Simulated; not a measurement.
# CuI: the cost of one run

Computed with an electronic-structure code (DFT PBE+D3(BJ), scalar-relativistic, plane waves, PAW, unless a step's input says otherwise).

## 1. Starting point

The structure is tetragonal, space group P4/nmm (No. 129). The conventional cell has a = 4.018 Å, b = 4.018 Å, c = 6.231 Å, α = 90.00°, β = 90.00°, γ = 90.00°. Cu (site symmetry -4m2) has 4 I at 2.65 Å and 4 Cu at 2.84 Å as nearest neighbours. I (site symmetry 4mm) is surrounded by 4 Cu at 2.65 Å.

Structure file:

```cif
data_structure
_symmetry_space_group_name_H-M 'P 1'
_symmetry_Int_Tables_number 1
_cell_length_a 4.0185
_cell_length_b 4.0185
_cell_length_c 6.2312
_cell_angle_alpha 90.000
_cell_angle_beta 90.000
_cell_angle_gamma 90.000
_cell_volume 100.62
loop_
_atom_site_label
_atom_site_type_symbol
_atom_site_fract_x
_atom_site_fract_y
_atom_site_fract_z
_atom_site_occupancy
Cu1 Cu 0.50000 0.50000 0.00000 1
Cu2 Cu 0.00000 0.00000 0.00000 1
I1 I 0.50000 0.00000 0.27613 1
I2 I 0.00000 0.50000 0.72387 1
```

It goes back to an entry of the Materials Project.

It is the result of an earlier relaxation at this level (volume 25.16 Å³/atom; gap on the mesh: 1.53 eV).

## 2. Back to the database's cell

input.yaml

```yaml
crystal:
  lattice:
    - [4.09019619, 0.0, 0.0]
    - [0.0, 4.09019619, 0.0]
    - [0.0, 0.0, 6.55145804]
  atoms:
    - { symbol: Cu, position: [0.5, 0.5, 0.0] }
    - { symbol: Cu, position: [0.0, 0.0, 0.0] }
    - { symbol: I, position: [0.5, 0.0, 0.25696564] }
    - { symbol: I, position: [0.0, 0.5, 0.74303436] }
basis:
  ecutwfc: 420
kpoints:
  mp_grid: { grid: [8, 8, 4] }
hamiltonian:
  xc: pbe
  dispersion: d3bj
scf:
  occupations: { method: gaussian, width: 0.02 }
output:
  forces: true
  stress: true
  eigenvalues: true
  populations: true
```

The run is started by

```bash
> dft run input.yaml --threads 1 --pin off --max-ram 2560MiB --backend cpu --events-out ev --progress --plain --runs-dir out
```

Q: Estimate wall time and peak memory on 1 thread of Arm Neoverse V2, shared host.

About 15 s, with a peak of 0.44 GiB.
